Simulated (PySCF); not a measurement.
**C6H8O2S: runs on many settings**

Aim: see how C6H8O2S (`C=COC(=O)CC(C)=S`) answers to the choice of functional, basis, grid and SCF options, and what happens with inputs that are wrong on purpose.

Computed with PySCF 2.14.0, with density-fitted response routines of our own, on a single molecule in the gas phase. Atoms are numbered from 0 throughout.

## 1. Starting geometry

17 atoms, charge 0, multiplicity 1; geometry from: GFN2-xTB.

Bonds of the start (Å): C0–C1 1.32, C1–O2 1.38, O2–C3 1.33, C3–O4 1.20, C3–C5 1.52, C5–C6 1.50, C6–C7 1.48, C6–S8 1.62, C0–H9 1.07, C0–H10 1.08, C1–H11 1.08, C5–H12 1.09, C5–H13 1.09, C7–H14 1.09, C7–H15 1.09, C7–H16 1.09.

## 2. Shielding tensors: PBE0/6-31++G**

What the job is given:

```
{"job": {"kind": "nmr", "xc": "PBE0", "basis": "6-31++G**", "pop": false, "scf": {"max_cycle": 3}}, "charge": 0, "multiplicity": 1}
C     -3.535979    -0.835330    -0.088788
C     -2.442250    -0.196935    -0.456649
O     -1.358281    -0.106416     0.391741
C     -0.284782     0.578599    -0.006782
O     -0.186151     1.164351    -1.051559
C      0.821158     0.483561     1.034816
C      1.904648    -0.376079     0.448506
C      2.764862     0.270896    -0.571062
S      2.058375    -1.930669     0.885310
H     -4.373884    -0.911700    -0.755082
H     -3.616052    -1.297500     0.879163
H     -2.304892     0.286369    -1.415573
H      1.197978     1.490575     1.222149
H      0.417599     0.040156     1.943783
H      3.395590     1.026063    -0.099591
H      3.397825    -0.458488    -1.068578
H      2.137240     0.784579    -1.301715
```

Method: GIAO PBE0/6-31++G** NMR shielding, non-relativistic, gas phase.

Launch:

```console
OMP_NUM_THREADS=1 python probes_run.py task.json out
```

This one command runs all jobs of the session in turn.

Log:

```text
final grid: 144392 points
cycle   1  E = -781.3059316282  dE =  1.507e+00  |g| = 9.036e-01  |ddm| = 5.401e+00
cycle   2  E = -780.8772457082  dE =  4.287e-01  |g| = 1.718e+00  |ddm| = 4.954e+00
cycle   3  E = -781.4659509659  dE = -5.887e-01  |g| = 2.691e-01  |ddm| = 3.633e+00
SCF not converged, last energy = -781.4659509659
```

Wall time 29 s (1 thread, shared host).

Diagnosis: The cap of 3 cycles ended the SCF at a gradient of 2.7e-01. The remedy is to raise the cap. Numbers printed on the way are no properties of the molecule.

## 3. Shielding tensors: PBE0/pcSseg-1

What the job is given:

```
{"job": {"kind": "nmr", "xc": "PBE0", "basis": "pcSseg-1", "pop": false, "scf": {"max_cycle": 86}}, "charge": 0, "multiplicity": 1}
C     -2.828783    -0.668264    -0.071030
C     -1.953800    -0.157548    -0.365319
O     -1.086625    -0.085133     0.313393
C     -0.227826     0.462879    -0.005426
O     -0.148921     0.931481    -0.841247
C      0.656926     0.386849     0.827853
C      1.523718    -0.300863     0.358805
C      2.211890     0.216717    -0.456850
S      1.646700    -1.544535     0.708248
H     -3.499107    -0.729360    -0.604066
H     -2.892842    -1.038000     0.703330
H     -1.843914     0.229095    -1.132458
H      0.958382     1.192460     0.977719
H      0.334079     0.032125     1.555026
H      2.716472     0.820850    -0.079673
H      2.718260    -0.366790    -0.854862
H      1.709792     0.627663    -1.041372
```

Level: GIAO PBE0/pcSseg-1 NMR shielding, non-relativistic, gas phase.

Log:

```text
final grid: 144392 points
cycle   1  E = -779.6622779463  dE =  8.387e+00  |g| = 1.231e+00  |ddm| = 5.303e+00
cycle   2  E = -779.6245808071  dE =  3.770e-02  |g| = 1.262e+00  |ddm| = 2.817e+00
cycle   3  E = -779.9338691476  dE = -3.093e-01  |g| = 2.405e-01  |ddm| = 2.007e+00
cycle   4  E = -779.9460226699  dE = -1.215e-02  |g| = 4.553e-02  |ddm| = 4.284e-01
cycle   5  E = -779.9463838146  dE = -3.611e-04  |g| = 1.322e-02  |ddm| = 5.082e-02
cycle   6  E = -779.9464133423  dE = -2.953e-05  |g| = 3.028e-03  |ddm| = 1.846e-02
cycle   7  E = -779.9464149140  dE = -1.572e-06  |g| = 1.243e-03  |ddm| = 5.484e-03
cycle   8  E = -779.9464151745  dE = -2.605e-07  |g| = 1.963e-04  |ddm| = 1.464e-03
cycle   9  E = -779.9464151813  dE = -6.747e-09  |g| = 7.357e-05  |ddm| = 2.969e-04
cycle  10  E = -779.9464151824  dE = -1.120e-09  |g| = 1.839e-05  |ddm| = 1.306e-04
cycle  11  E = -779.9464151825  dE = -9.140e-11  |g| = 6.849e-06  |ddm| = 4.050e-05
converged SCF energy = -779.9464151825

GIAO shielding tensors (ppm)
atom      isotropic    diamagn.    paramagn.     s11        s22        s33       span
  0 C      123.668     253.854    -130.187     17.821    149.887    203.295    185.473
  1 C       87.809     248.576    -160.768    -38.205    114.970    186.662    224.868
  2 O      184.836     396.804    -211.967     78.854    183.338    292.317    213.463
  3 C       72.182     254.000    -181.818     -6.265     91.601    131.210    137.476
  4 O       96.314     411.021    -314.707   -102.089     17.638    373.392    475.480
  5 C      152.883     253.369    -100.486    128.064    164.441    166.146     38.082
  6 C       -3.135     264.257    -267.392   -138.881    -99.748    229.225    368.106
  7 C      181.719     247.017     -65.298    159.257    167.236    218.663     59.407
  8 S      -74.536    1064.310   -1138.846   -855.264     48.763    582.892   1438.156
  9 H       34.555      37.935      -3.381     31.613     33.539     38.511      6.898
 10 H       33.738      42.583      -8.845     29.508     33.023     38.683      9.175
 11 H       30.008      44.071     -14.063     25.653     26.366     38.005     12.352
 12 H       34.803      37.827      -3.025     31.958     34.128     38.322      6.364
 13 H       34.224      39.842      -5.618     32.823     34.452     35.397      2.574
 14 H       36.875      36.515       0.359     33.403     34.531     42.690      9.288
 15 H       36.565      40.193      -3.628     30.973     37.877     40.846      9.873
 16 H       33.748      36.048      -2.300     27.636     34.426     39.182     11.546
```

Run time: 1.9 min. Hardware: 1 thread, shared host.

A normal end doesn't make this result sound: all coordinates were scaled by 0.8.

## 4. Shielding tensors: HCTH407/pcSseg-1

What the job is given:

```
{"job": {"kind": "nmr", "xc": "HCTH407", "basis": "pcSseg-1", "pop": false, "scf": {"conv": 1e-07}}, "charge": 0, "multiplicity": 1}
C     -3.535979    -0.835330    -0.088788
C     -2.442250    -0.196935    -0.456649
O     -1.358281    -0.106416     0.391741
C     -0.284782     0.578599    -0.006782
O     -0.186151     1.164351    -1.051559
C      0.821158     0.483561     1.034816
C      1.904648    -0.376079     0.448506
C      2.764862     0.270896    -0.571062
S      2.058375    -1.930669     0.885310
H     -4.373884    -0.911700    -0.755082
H     -3.616052    -1.297500     0.879163
H     -2.304892     0.286369    -1.415573
H      1.197978     1.490575     1.222149
H      0.417599     0.040156     1.943783
H      3.395590     1.026063    -0.099591
H      3.397825    -0.458488    -1.068578
H      2.137240     0.784579    -1.301715
```

Method: GIAO HCTH407/pcSseg-1 NMR shielding, non-relativistic, gas phase.

Log:

```text
final grid: 144392 points
cycle   1  E = -781.7694648732  dE =  1.260e+00  |g| = 1.079e+00  |ddm| = 3.910e+00
cycle   2  E = -780.6541561270  dE =  1.115e+00  |g| = 2.494e+00  |ddm| = 2.585e+00
cycle   3  E = -781.9033114543  dE = -1.249e+00  |g| = 6.654e-01  |ddm| = 2.200e+00
cycle   4  E = -781.9968029205  dE = -9.349e-02  |g| = 1.847e-01  |ddm| = 6.262e-01
cycle   5  E = -782.0009267448  dE = -4.124e-03  |g| = 1.017e-01  |ddm| = 1.901e-01
cycle   6  E = -782.0028854308  dE = -1.959e-03  |g| = 3.347e-02  |ddm| = 1.056e-01
cycle   7  E = -782.0031078784  dE = -2.224e-04  |g| = 1.840e-02  |ddm| = 5.397e-02
cycle   8  E = -782.0032017181  dE = -9.384e-05  |g| = 3.885e-03  |ddm| = 2.129e-02
cycle   9  E = -782.0032051553  dE = -3.437e-06  |g| = 1.518e-03  |ddm| = 5.327e-03
cycle  10  E = -782.0032056414  dE = -4.860e-07  |g| = 7.503e-04  |ddm| = 1.843e-03
cycle  11  E = -782.0032057587  dE = -1.174e-07  |g| = 3.936e-04  |ddm| = 7.251e-04
cycle  12  E = -782.0032057892  dE = -3.046e-08  |g| = 6.420e-05  |ddm| = 2.875e-04
converged SCF energy = -782.0032057892

GIAO shielding tensors (ppm)
atom      isotropic    diamagn.    paramagn.     s11        s22        s33       span
  0 C       84.904     254.621    -169.717    -11.790    102.185    164.318    176.108
  1 C       39.589     251.519    -211.931    -62.745     64.841    116.669    179.414
  2 O       63.707     402.123    -338.416    -75.696     78.809    188.006    263.701
  3 C       23.206     255.327    -232.121    -72.862     63.573     78.908    151.770
  4 O      -66.134     403.990    -470.124   -311.071   -192.149    304.816    615.887
  5 C      119.234     251.710    -132.477     94.798    125.796    137.107     42.310
  6 C      -64.833     258.477    -323.310   -224.839   -103.521    133.861    358.699
  7 C      140.936     247.940    -107.005    116.078    128.538    178.191     62.113
  8 S     -512.617    1058.922   -1571.539  -1759.975   -317.632    539.756   2299.731
  9 H       26.817      27.521      -0.705     25.142     25.772     29.537      4.395
 10 H       26.554      31.745      -5.191     24.049     25.163     30.451      6.401
 11 H       23.942      31.517      -7.575     20.669     22.494     28.663      7.994
 12 H       27.331      31.093      -3.762     25.287     27.250     29.454      4.167
 13 H       27.337      32.434      -5.098     25.943     27.513     28.554      2.610
 14 H       28.816      27.320       1.496     26.061     27.541     32.847      6.786
 15 H       28.703      28.975      -0.272     25.565     28.484     32.060      6.495
 16 H       27.273      30.653      -3.381     23.337     28.375     30.106      6.770
```

Run time: 2.2 min. Hardware: 1 thread, shared host.

Shifts follow as δ = σ(reference) − σ, with reference shieldings (ppm) from runs at the same level and on the same kind of geometry: 1H TMS 31.67, 13C TMS 183.6, 17O H2O 334.2. The references are single molecules in the gas phase, so shifts against H2O, NH3, PH3, H3PO4 or CFCl3 are not on the usual liquid scales and can be off by tens of ppm. Atoms listed in one row are averaged.

| atoms | environment | σ (ppm) | δ (ppm) |
| --- | --- | --- | --- |
| C6 | thiocarbonyl carbon | -64.8 | 248.5 |
| C3 | ester carbonyl carbon | 23.2 | 160.4 |
| C1 | alkene carbon bearing oxygen | 39.6 | 144.0 |
| C0 | β carbon of an enol-ether or enamine type C=C | 84.9 | 98.7 |
| C5 | sp3 CH2 α to a carbonyl | 119.2 | 64.4 |
| C7 | methyl carbon | 140.9 | 42.7 |
| H11 | hydrogen on an alkene carbon bearing oxygen | 23.94 | 7.73 |
| H10 | hydrogen on a β carbon of an enol-ether or enamine type C=C | 26.55 | 5.12 |
| H9 | hydrogen on a β carbon of an enol-ether or enamine type C=C | 26.82 | 4.85 |
| H12, H13 | hydrogen on an sp3 CH2 α to a carbonyl | 27.33 | 4.34 |
| H14, H15, H16 | hydrogen on a methyl carbon | 28.26 | 3.41 |
| O4 | ester carbonyl oxygen | -66.1 | 400.3 |
| O2 | ester alkoxy oxygen | 63.7 | 270.5 |
| S8 | thione sulfur | -513 | – |

## 5. J couplings: B97-2/ANO-RCC-VDZP

Same as in step 4 but for these lines:

```diff
@@ -1,2 +1,2 @@
-{"job": {"kind": "nmr", "xc": "HCTH407", "basis": "pcSseg-1", "pop": false, "scf": {"conv": 1e-07}}, "charge": 0, "multiplicity": 1}
+{"job": {"kind": "j", "xc": "B97-2", "basis": "ANO-RCC-VDZP"}, "charge": 0, "multiplicity": 1}
 C     -3.535979    -0.835330    -0.088788
```

Level: B97-2/ANO-RCC-VDZP indirect spin-spin coupling, non-relativistic, gas phase.

Log:

```text
coarse grid: 15272 points
cycle   1  E = -781.6159470587  dE =  1.482e+00  |g| = 9.465e-01  |ddm| = 5.825e+00
cycle   2  E = -781.1116275220  dE =  5.043e-01  |g| = 1.844e+00  |ddm| = 2.315e+00
cycle   3  E = -781.7872926189  dE = -6.757e-01  |g| = 3.053e-01  |ddm| = 1.731e+00
cycle   4  E = -781.8063135720  dE = -1.902e-02  |g| = 9.398e-02  |ddm| = 3.537e-01
cycle   5  E = -781.8078771668  dE = -1.564e-03  |g| = 2.836e-02  |ddm| = 8.884e-02
cycle   6  E = -781.8080532117  dE = -1.760e-04  |g| = 6.013e-03  |ddm| = 2.661e-02
cycle   7  E = -781.8080588219  dE = -5.610e-06  |g| = 3.493e-03  |ddm| = 9.244e-03
cycle   8  E = -781.8080620617  dE = -3.240e-06  |g| = 7.990e-04  |ddm| = 4.306e-03
final grid: 144392 points
cycle   9  E = -781.8047288437  dE = -5.487e-05  |g| = 4.059e-03  |ddm| = 4.682e-02
cycle  10  E = -781.8047241849  dE =  4.659e-06  |g| = 6.275e-03  |ddm| = 8.388e-03
cycle  11  E = -781.8047321072  dE = -7.922e-06  |g| = 7.767e-04  |ddm| = 5.614e-03
cycle  12  E = -781.8047322237  dE = -1.164e-07  |g| = 3.343e-04  |ddm| = 1.043e-03
cycle  13  E = -781.8047322461  dE = -2.243e-08  |g| = 1.268e-04  |ddm| = 4.236e-04
cycle  14  E = -781.8047322498  dE = -3.677e-09  |g| = 2.938e-05  |ddm| = 1.407e-04
cycle  15  E = -781.8047322500  dE = -1.883e-10  |g| = 1.051e-05  |ddm| = 3.671e-05
converged SCF energy = -781.8047322500

Indirect spin-spin couplings (Hz)
  i      j    bonds     total        FC       PSO       DSO        SD
  0 C    9 H    1    120.369   119.299     0.470     0.600         -
  0 C   10 H    1    120.963   119.857     0.463     0.642         -
  0 C   11 H    2     13.244    14.524    -0.739    -0.541         -
  0 C   12 H    5      0.259     0.332     0.180    -0.252         -
  1 C    9 H    2      8.821    10.492    -1.239    -0.431         -
  1 C   10 H    2     -8.471    -6.716    -1.308    -0.447         -
  1 C   11 H    1    165.710   164.794    -0.155     1.072         -
  1 C   12 H    4      0.473     0.589     0.206    -0.322         -
  1 C   13 H    4      0.700     0.811     0.139    -0.251         -
  2 O    9 H    3    -13.518   -13.807     0.028     0.261         -
  2 O   10 H    3     -5.570    -5.755     0.257    -0.073         -
  2 O   11 H    2     -2.406    -2.448    -0.077     0.119         -
  2 O   12 H    3     -3.196    -3.301    -0.049     0.154         -
  2 O   13 H    3     -4.302    -4.258     0.193    -0.237         -
  2 O   15 H    5     -0.266    -0.290    -0.091     0.115         -
  2 O   16 H    5      0.213     0.192    -0.055     0.076         -
  3 C    9 H    4      0.658     0.705     0.274    -0.322         -
  3 C   10 H    4     -0.743    -0.734     0.256    -0.265         -
  3 C   11 H    3      3.607     3.943    -0.497     0.161         -
  3 C   12 H    2    -10.308   -10.328    -0.249     0.269         -
  3 C   13 H    2     -9.098    -9.038    -0.310     0.250         -
  3 C   14 H    4     -2.436    -2.386     0.029    -0.078         -
  3 C   15 H    4     -0.363    -0.333     0.116    -0.146         -
  3 C   16 H    4     -1.905    -1.847    -0.410     0.351         -
  4 O   10 H    5     -0.154    -0.277    -0.048     0.172         -
  4 O   11 H    4     -0.180    -0.286     0.356    -0.250         -
  4 O   12 H    3     -1.899    -2.104     0.180     0.025         -
  4 O   13 H    3     -3.115    -3.678     0.262     0.302         -
  4 O   14 H    5      0.182     0.138     0.002     0.043         -
  4 O   15 H    5     -0.314    -0.288    -0.097     0.072         -
  4 O   16 H    5     -0.232    -0.173     0.277    -0.336         -
  5 C    9 H    5      0.746     0.796     0.187    -0.238         -
  5 C   10 H    5      0.447     0.455     0.082    -0.090         -
  5 C   11 H    4     -0.306    -0.228     0.205    -0.283         -
  5 C   12 H    1     89.462    87.630     0.764     1.068         -
  5 C   13 H    1     99.948    98.344     0.511     1.093         -
  5 C   14 H    3      1.750     1.719    -0.019     0.049         -
  5 C   15 H    3      6.982     7.097     0.261    -0.376         -
  5 C   16 H    3      1.852     1.828    -0.145     0.169         -
  6 C   12 H    2     -8.865    -8.720    -0.254     0.109         -
  6 C   13 H    2     -6.091    -5.744    -0.454     0.107         -
  6 C   14 H    2    -10.461   -10.491    -0.017     0.047         -
  6 C   15 H    2     -5.600    -5.079    -0.532     0.011         -
  6 C   16 H    2    -10.270   -10.201    -0.172     0.102         -
  7 C   12 H    3      3.640     3.553    -0.058     0.146         -
  7 C   13 H    3      5.555     5.675     0.276    -0.396         -
  7 C   14 H    1     88.224    86.320     1.141     0.763         -
  7 C   15 H    1     98.345    96.737     0.858     0.750         -
  7 C   16 H    1     93.118    91.424     0.880     0.814         -
  8 S   12 H    3      4.215     4.992    -0.668    -0.109         -
  8 S   13 H    3      1.393     2.113    -0.751     0.031         -
  8 S   14 H    3      6.483     7.040    -0.467    -0.090         -
  8 S   15 H    3      1.258     2.078    -0.831     0.011         -
  8 S   16 H    3      5.994     6.692    -0.597    -0.101         -
  9 H   10 H    2     -7.066    -6.399     3.018    -3.685         -
  9 H   11 H    3      6.322     6.561     0.390    -0.628         -
  9 H   12 H    6     -0.399    -0.158     0.716    -0.958         -
  9 H   13 H    6     -0.208    -0.012     0.624    -0.820         -
  9 H   14 H    8     -0.169     0.003     0.499    -0.671         -
 10 H   11 H    3     12.392    13.671     1.939    -3.218         -
 10 H   12 H    6     -0.333    -0.164     0.554    -0.723         -
 10 H   14 H    8     -0.164     0.002     0.463    -0.629         -
 10 H   15 H    8     -0.161     0.002     0.393    -0.556         -
 10 H   16 H    8     -0.156    -0.008     0.413    -0.561         -
 11 H   12 H    5     -0.200     0.061     0.844    -1.105         -
 11 H   13 H    5     -0.290     0.001     1.043    -1.334         -
 12 H   13 H    2    -12.579   -12.469     1.826    -1.935         -
 12 H   14 H    4     -0.806    -1.306    -0.904     1.405         -
 12 H   15 H    4      0.616     0.925     1.189    -1.499         -
 12 H   16 H    4     -1.718    -1.999    -0.320     0.601         -
 13 H   14 H    4     -1.113    -0.885     0.925    -1.153         -
 13 H   15 H    4      1.307     1.805     1.244    -1.742         -
 14 H   15 H    2    -16.760   -16.555     2.234    -2.439         -
 14 H   16 H    2    -24.286   -24.163     1.964    -2.086         -
 15 H   16 H    2    -13.970   -13.752     2.124    -2.341         -
```

Run time: 1.9 min. Hardware: 1 thread, shared host.

The basis is not made for couplings: without tight functions at the nuclei these values are rough.

Couplings of 1 Hz or more, nine at most for each number of bonds, with means over like pairs (isotopes 13C, 1H, 17O, 33S):

| pair | bonds | J (Hz) | Fermi contact (Hz) | dihedral (°) |
| --- | --- | --- | --- | --- |
| C1–H11 | 1 | 165.7 | 164.8 | – |
| C0–H10 | 1 | 121.0 | 119.9 | – |
| C0–H9 | 1 | 120.4 | 119.3 | – |
| C5–H12 | 1 | 94.7 | 93.0 | – |
| C7–H14 | 1 | 93.2 | 91.5 | – |
| H14–H15 | 2 | -18.3 | -18.2 | – |
| C0–H11 | 2 | 13.2 | 14.5 | – |
| H12–H13 | 2 | -12.6 | -12.5 | – |
| C3–H12 | 2 | -9.7 | -9.7 | – |
| C1–H9 | 2 | 8.8 | 10.5 | – |
| C6–H14 | 2 | -8.8 | -8.6 | – |
| C1–H10 | 2 | -8.5 | -6.7 | – |
| C6–H12 | 2 | -7.5 | -7.2 | – |
| H9–H10 | 2 | -7.1 | -6.4 | – |
| O2–H9 | 3 | -13.5 | -13.8 | -179 |
| H10–H11 | 3 | 12.4 | 13.7 | -180 |
| H9–H11 | 3 | 6.3 | 6.6 | 0 |
| O2–H10 | 3 | -5.6 | -5.8 | 0 |
| C7–H12 | 3 | 4.6 | 4.6 | – |
| S8–H14 | 3 | 4.6 | 5.3 | – |
| O2–H12 | 3 | -3.7 | -3.8 | – |
| C3–H11 | 3 | 3.6 | 3.9 | 2 |
| C5–H14 | 3 | 3.5 | 3.5 | – |
| C3–H14 | 4 | -1.6 | -1.5 | – |

The spin-dipole term was not solved, so all couplings lack that part.

The response was solved for the nuclei of H alone, so couplings that need other nuclei can be missing.

Quadrupole couplings from the field gradients of the same density:

| atom | isotope | eQq/h (MHz) | η |
| --- | --- | --- | --- |
| S8 | 33S | 42.0 | 0.14 |
| O2 | 17O | -9.782 | 0.19 |
| O4 | 17O | 9.332 | 0.03 |

Joined with the shifts from before (HCTH407/pcSseg-1, unscaled), the couplings predict the line list below for 400 MHz.

1H NMR δ 7.73 (dd, J = 12.4, 6.3 Hz, 1H), 5.12 (dd, J = 12.4, 7.1 Hz, 1H), 4.85 (dd, J = 7.1, 6.3 Hz, 1H), 4.34 (s, 2H), 3.41 (s, 3H).

(Continued in part 2 of 2.)
